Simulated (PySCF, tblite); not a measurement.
# C₃H₅Br₂FSi: geometry, infrared bands and NMR shifts

Wanted: the infrared bands and NMR shifts of C₃H₅Br₂FSi (`C=C(C)[Si](F)(Br)Br`), by calculation.

Programs: tblite 0.8.0 and PySCF 2.14.0, with density-fitted response routines of our own. Each step states its level of theory. These are calculated values for one molecule in the gas phase, unless marked as measured. Atoms count from 0, in the outputs and in this text.

**1. Starting geometry**

12 atoms, charge 0, multiplicity 1; geometry from: force field or distance geometry start.

Bonds of the start (Å): C0–C1 1.33, C1–C2 1.50, C1–Si3 1.84, Si3–F4 1.71, Si3–Br5 2.26, Si3–Br6 2.24, C0–H7 1.07, C0–H8 1.09, C2–H9 1.12, C2–H10 1.10, C2–H11 1.11.

**2. Optimising the geometry with GFN2-xTB**

Job settings and geometry (Å):

```
{"job": {"kind": "relax", "xc": "GFN2-xTB", "basis": "xTB"}, "charge": 0, "multiplicity": 1}
C      0.287100     1.492100     0.358200
C      0.202300     0.201500     0.068400
C      1.445900    -0.616400    -0.120900
Si    -1.473400    -0.539400    -0.056300
F     -2.103200    -0.606900     1.532800
Br    -2.750500     0.953000    -1.177100
Br    -1.484900    -2.565000    -1.015300
H      1.195100     2.053600     0.464400
H     -0.650400     2.035400     0.498400
H      2.311700     0.091400    -0.169000
H      1.621300    -1.347900     0.686800
H      1.400200    -1.152000    -1.096400
```

Started as:

```
$ OMP_NUM_THREADS=1 python probes_run.py task.json out
```

The driver reads the jobs from task.json and runs them one after another.

Standard output:

```text
step      E/eV     max force
  0    -644.87524    2.077
  1    -645.02627    1.343
  2    -645.08460    0.876
  3    -645.10382    0.620
  4    -645.13871    0.412
  5    -645.14416    0.393
  6    -645.15933    0.330
  7    -645.16982    0.357
  8    -645.17635    0.276
  9    -645.18288    0.215
 10    -645.18776    0.250
 11    -645.19066    0.173
 12    -645.19209    0.100
 13    -645.19310    0.092
 14    -645.19429    0.136
 15    -645.19596    0.172
 16    -645.19796    0.147
 17    -645.19994    0.114
 18    -645.20162    0.101
 19    -645.20298    0.097
 20    -645.20410    0.085
 21    -645.20495    0.071
 22    -645.20546    0.053
 23    -645.20578    0.043
 24    -645.20605    0.044
 25    -645.20638    0.049
 26    -645.20673    0.054
 27    -645.20702    0.051
 28    -645.20725    0.047
 29    -645.20749    0.046
 30    -645.20776    0.050
 31    -645.20801    0.047
 32    -645.20819    0.035
 33    -645.20830    0.026
 34    -645.20839    0.028
 35    -645.20848    0.027
 36    -645.20856    0.022
 37    -645.20865    0.028
 38    -645.20876    0.037
 39    -645.20895    0.046
 40    -645.20922    0.058
 41    -645.20954    0.060
 42    -645.20982    0.048
 43    -645.21008    0.038
 44    -645.21046    0.057
 45    -645.21114    0.088
 46    -645.21192    0.093
 47    -645.21241    0.056
 48    -645.21275    0.039
 49    -645.21300    0.044
 50    -645.21318    0.057
 51    -645.21335    0.042
 52    -645.21352    0.036
 53    -645.21365    0.035
 54    -645.21387    0.046
 55    -645.21414    0.049
 56    -645.21439    0.035
 57    -645.21454    0.032
 58    -645.21467    0.032
 59    -645.21485    0.050
 60    -645.21503    0.047
 61    -645.21514    0.027
 62    -645.21520    0.016
 63    -645.21524    0.021
 64    -645.21532    0.031
 65    -645.21541    0.033
 66    -645.21555    0.026
 67    -645.21566    0.038
 68    -645.21578    0.047
 69    -645.21597    0.054
 70    -645.21631    0.061
 71    -645.21672    0.066
 72    -645.21703    0.049
 73    -645.21729    0.039
 74    -645.21750    0.048
 75    -645.21780    0.051
 76    -645.21831    0.052
 77    -645.21890    0.050
 78    -645.21925    0.090
 79    -645.21980    0.075
 80    -645.22039    0.059
 81    -645.22136    0.058
 82    -645.22208    0.057
 83    -645.22325    0.074
 84    -645.22431    0.087
 85    -645.22634    0.141
 86    -645.22864    0.110
 87    -645.23007    0.125
 88    -645.23164    0.090
 89    -645.23192    0.087
 90    -645.23291    0.084
 91    -645.23359    0.071
 92    -645.23477    0.084
 93    -645.23603    0.102
 94    -645.23687    0.076
 95    -645.23799    0.084
 96    -645.23859    0.090
 97    -645.23875    0.112
 98    -645.23988    0.072
 99    -645.24020    0.036
100    -645.24051    0.020
101    -645.24059    0.011
102    -645.24062    0.018
103    -645.24063    0.013
104    -645.24066    0.013
105    -645.24069    0.018
106    -645.24071    0.014
107    -645.24073    0.007
```

Step by step: (not every step is listed)

```
step  energy from step 0 (eV)  largest force (eV/Å)
   0                   0.0000                2.0766
   1                  -0.1510                1.3426
   2                  -0.2094                0.8765
   3                  -0.2286                0.6201
   4                  -0.2635                0.4117
   5                  -0.2689                0.3930
   6                  -0.2841                0.3304
   7                  -0.2946                0.3572
   8                  -0.3011                0.2760
  17                  -0.3247                0.1142
  26                  -0.3315                0.0544
  35                  -0.3332                0.0273
  44                  -0.3352                0.0573
  53                  -0.3384                0.0354
  62                  -0.3400                0.0160
  71                  -0.3415                0.0658
  80                  -0.3451                0.0589
  89                  -0.3567                0.0875
  98                  -0.3646                0.0716
 102                  -0.3654                0.0178
 103                  -0.3654                0.0126
 104                  -0.3654                0.0133
 105                  -0.3655                0.0177
 106                  -0.3655                0.0142
 107                  -0.3655                0.0073
```

Distances of close pairs at the start and the end, largest changes first:

```csv
bond,before (Å),after (Å),change (Å)
Si3–F4,1.711,1.603,-0.108
Si3–Br5,2.262,2.199,-0.063
Si3–Br6,2.241,2.204,-0.038
C1–Si3,1.836,1.873,+0.037
C2–H9,1.119,1.087,-0.032
C2–H11,1.114,1.091,-0.023
C0–H8,1.093,1.078,-0.015
C2–H10,1.104,1.090,-0.014
```

The final coordinates are the input of the step that follows.

**3. Harmonic vibrations with GFN2-xTB**

Job settings and geometry (Å):

```
{"job": {"kind": "ir", "xc": "GFN2-xTB", "basis": "xTB"}, "charge": 0, "multiplicity": 1}
C      0.345468     1.617920    -0.030886
C      0.221567     0.298531     0.030633
C      1.396359    -0.616716     0.189317
Si    -1.446110    -0.547109    -0.081766
F     -1.687880    -1.455127     1.216828
Br    -3.140456     0.852477    -0.151664
Br    -1.574517    -1.952810    -1.773919
H      1.309753     2.094626     0.042457
H     -0.498056     2.277378    -0.153529
H      2.319443    -0.049186     0.279313
H      1.276976    -1.237701     1.077428
H      1.478651    -1.282967    -0.670238
```

Standard output:

```text
mode    cm-1     km/mol
  1      29.4      0.06
  2      79.2      2.61
  3      89.4      3.48
  4     115.5      9.77
  5     152.3      0.16
  6     166.8     35.69
  7     181.5     37.63
  8     258.8      8.66
  9     319.9      6.86
 10     402.5     14.30
 11     435.4     53.25
 12     509.4    106.55
 13     677.5     15.65
 14     687.3     95.55
 15     836.8    194.53
 16     925.3     24.42
 17     966.2     15.24
 18    1017.5     23.92
 19    1043.9      0.56
 20    1221.7      5.39
 21    1406.0     10.40
 22    1423.2      8.55
 23    1477.3     10.72
 24    1481.2      9.07
 25    1682.9      2.02
 26    2993.9     17.66
 27    3008.7     13.81
 28    3039.9     20.15
 29    3093.2     12.45
 30    3116.9     37.65
```

Which atoms move in the most intense modes:

| cm⁻¹ | km/mol | atoms |
| --- | --- | --- |
| 167 | 35.7 | F4 72 %, Br5 11 % |
| 182 | 37.6 | F4 56 %, Si3 10 % |
| 435 | 53.2 | Si3 32 %, C1 20 % |
| 509 | 106.5 | Si3 80 % |
| 687 | 95.5 | Si3 32 %, H7 14 %, C1 13 %, C2 11 % |
| 837 | 194.5 | F4 53 %, Si3 44 % |
| 925 | 24.4 | H7 41 %, H8 32 %, C0 23 % |
| 3117 | 37.6 | H8 54 %, H7 36 % |

**4. NMR shieldings: PBE0/pcSseg-1**

Same as in step 3 but for these lines:

```diff
@@ -1,2 +1,2 @@
-{"job": {"kind": "ir", "xc": "GFN2-xTB", "basis": "xTB"}, "charge": 0, "multiplicity": 1}
+{"job": {"kind": "nmr", "xc": "PBE0", "basis": "pcSseg-1"}, "charge": 0, "multiplicity": 1}
 C      0.345468     1.617920    -0.030886
```

Method: GIAO PBE0/pcSseg-1 NMR shielding, non-relativistic, gas phase.

Standard output:

```text
coarse grid: 54280 points
cycle   1  E = -5653.4974649215  dE = -1.629e+00  |g| = 1.134e+00  |ddm| = 3.463e+00
cycle   2  E = -5653.4311149624  dE =  6.635e-02  |g| = 1.035e+00  |ddm| = 1.214e+00
cycle   3  E = -5653.5735696255  dE = -1.425e-01  |g| = 3.351e-01  |ddm| = 9.291e-01
cycle   4  E = -5653.5899863855  dE = -1.642e-02  |g| = 6.285e-02  |ddm| = 2.266e-01
cycle   5  E = -5653.5905115877  dE = -5.252e-04  |g| = 2.190e-02  |ddm| = 6.174e-02
cycle   6  E = -5653.5906265430  dE = -1.150e-04  |g| = 6.148e-03  |ddm| = 2.168e-02
cycle   7  E = -5653.5906352384  dE = -8.695e-06  |g| = 1.719e-03  |ddm| = 6.627e-03
final grid: 110168 points
cycle   8  E = -5653.5906860524  dE =  8.607e-07  |g| = 2.571e-03  |ddm| = 4.011e-03
cycle   9  E = -5653.5906832667  dE =  2.786e-06  |g| = 4.187e-03  |ddm| = 5.940e-03
cycle  10  E = -5653.5906876767  dE = -4.410e-06  |g| = 4.175e-04  |ddm| = 3.735e-03
cycle  11  E = -5653.5906877218  dE = -4.512e-08  |g| = 3.575e-05  |ddm| = 3.691e-04
cycle  12  E = -5653.5906877220  dE = -1.892e-10  |g| = 1.037e-05  |ddm| = 2.925e-05
converged SCF energy = -5653.5906877220

GIAO shielding tensors (ppm)
atom      isotropic    diamagn.    paramagn.     s11        s22        s33       span
  0 C       46.112     252.963    -206.851    -66.460     52.642    152.154    218.615
  1 C       37.211     265.368    -228.157    -67.811     20.999    158.444    226.256
  2 C      163.589     246.617     -83.028    151.269    152.704    186.793     35.525
  3 Si     325.967     875.365    -549.397    298.612    331.152    348.138     49.526
  4 F      282.231     468.020    -185.789    231.987    286.307    328.400     96.414
  5 Br    2464.587    3125.320    -660.733   2136.044   2395.187   2862.529    726.484
  6 Br    2418.940    3125.034    -706.094   2091.825   2334.378   2830.618    738.793
  7 H       25.459      30.949      -5.490     22.926     24.464     28.988      6.062
  8 H       25.607      31.180      -5.573     22.355     23.282     31.184      8.829
  9 H       29.727      30.056      -0.329     25.395     27.927     35.860     10.465
 10 H       29.483      29.212       0.271     24.803     28.760     34.887     10.083
 11 H       29.365      29.412      -0.048     23.762     30.614     33.719      9.957
```

It took 71 s on 1 thread of Arm Neoverse N1, shared host; peak memory 1 GiB.

Shifts follow as δ = σ(reference) − σ, with reference shieldings (ppm) from runs at the same level and on the same kind of geometry: 1H TMS 31.72, 13C TMS 186.9, 29Si TMS 349.2, 19F CFCl3 170.9, 79Br HBr 2622. The references are single molecules in the gas phase, so shifts against H2O, NH3, PH3, H3PO4 or CFCl3 are not on the usual liquid scales and can be off by tens of ppm. Atoms listed in one row are averaged.

```
       atoms                           environment  σ (ppm)  δ (ppm)  δ scaled to CDCl3
          C1       fully substituted alkene carbon     37.2    149.7              144.2
          C0                  terminal =CH2 carbon     46.1    140.8              135.5
          C2                 allylic methyl carbon    163.6     23.3               20.9
          H7    hydrogen on a terminal =CH2 carbon    25.46     6.26               6.01
          H8    hydrogen on a terminal =CH2 carbon    25.61     6.11               5.87
H9, H10, H11  hydrogen on an allylic methyl carbon    29.53     2.19               2.17
         Si3          silicon bonded to C, 2 Br, F    326.0     23.2                  –
          F4                 fluorine bonded to Si    282.2   -111.3                  –
    Br5, Br6                  bromine bonded to Si     2442      180                  –
```

The scaled column applies a straight-line fit of computed shieldings to shifts measured in CDCl3, with any fitted terms for Cl, Br or S neighbours, and one for carbons that bear F (root-mean-square error 0.16 ppm for H, 1.9 ppm for C).

Charges from the same density, by scheme (e):

```
   atoms  Mulliken    IAO  Hirshfeld  ESP fit
      C0     -0.05  -0.27      -0.08    -0.42
      C1     -0.64  -0.28      -0.09     0.27
      C2     -0.19  -0.42      -0.12    -0.48
     Si3      1.28   1.16       0.39    -0.06
      F4     -0.38  -0.52      -0.19    -0.10
Br5, Br6     -0.34  -0.23      -0.08    -0.01
```

Mayer bond orders: C0–C1 1.96, C1–C2 1.04, C1–Si3 0.87, Si3–F4 0.98, Si3–Br5 0.96, Si3–Br6 0.97.

**5. Results**

| quantity | value |
| --- | --- |
| strongest single infrared mode (GFN2-xTB) | 837 cm⁻¹, 195 km/mol |
| zero-point energy (GFN2-xTB) | 46.9 kcal/mol |
| 13C shifts against TMS (PBE0/pcSseg-1) | 149.7, 140.8, 23.3 ppm |
| 1H shifts against TMS (PBE0/pcSseg-1, means over atoms taken as alike) | 6.26, 6.11, 2.19 ppm |
| 29Si shifts against TMS (PBE0/pcSseg-1) | 23.2 ppm |
| 19F shifts against CFCl3 (PBE0/pcSseg-1) | -111.3 ppm |
| 79Br shifts against HBr (PBE0/pcSseg-1, means over atoms taken as alike) | 180 ppm |

**Reading.** Over 107 steps the energy fell by 0.365 eV; of the close pairs, Si3–F4 changed most, 1.711 to 1.603 Å. No mode is imaginary among the 30: a minimum at this level. The strongest single mode, at 837 cm⁻¹, moves mainly F4 and Si3. Unscaled tight-binding wavenumbers are off by several per cent, some by more. Its intensities can rank the bands wrongly. The most deshielded carbon is C1 (fully substituted alkene carbon), at 149.7 ppm: the olefinic region. At PBE0/pcSseg-1: Shielding is most anisotropic at Br5, Br6 (span 733 ppm, paramagnetic term -683 ppm). Spin-orbit coupling is left out, which matters for shieldings and couplings at and beside the heavy atoms.
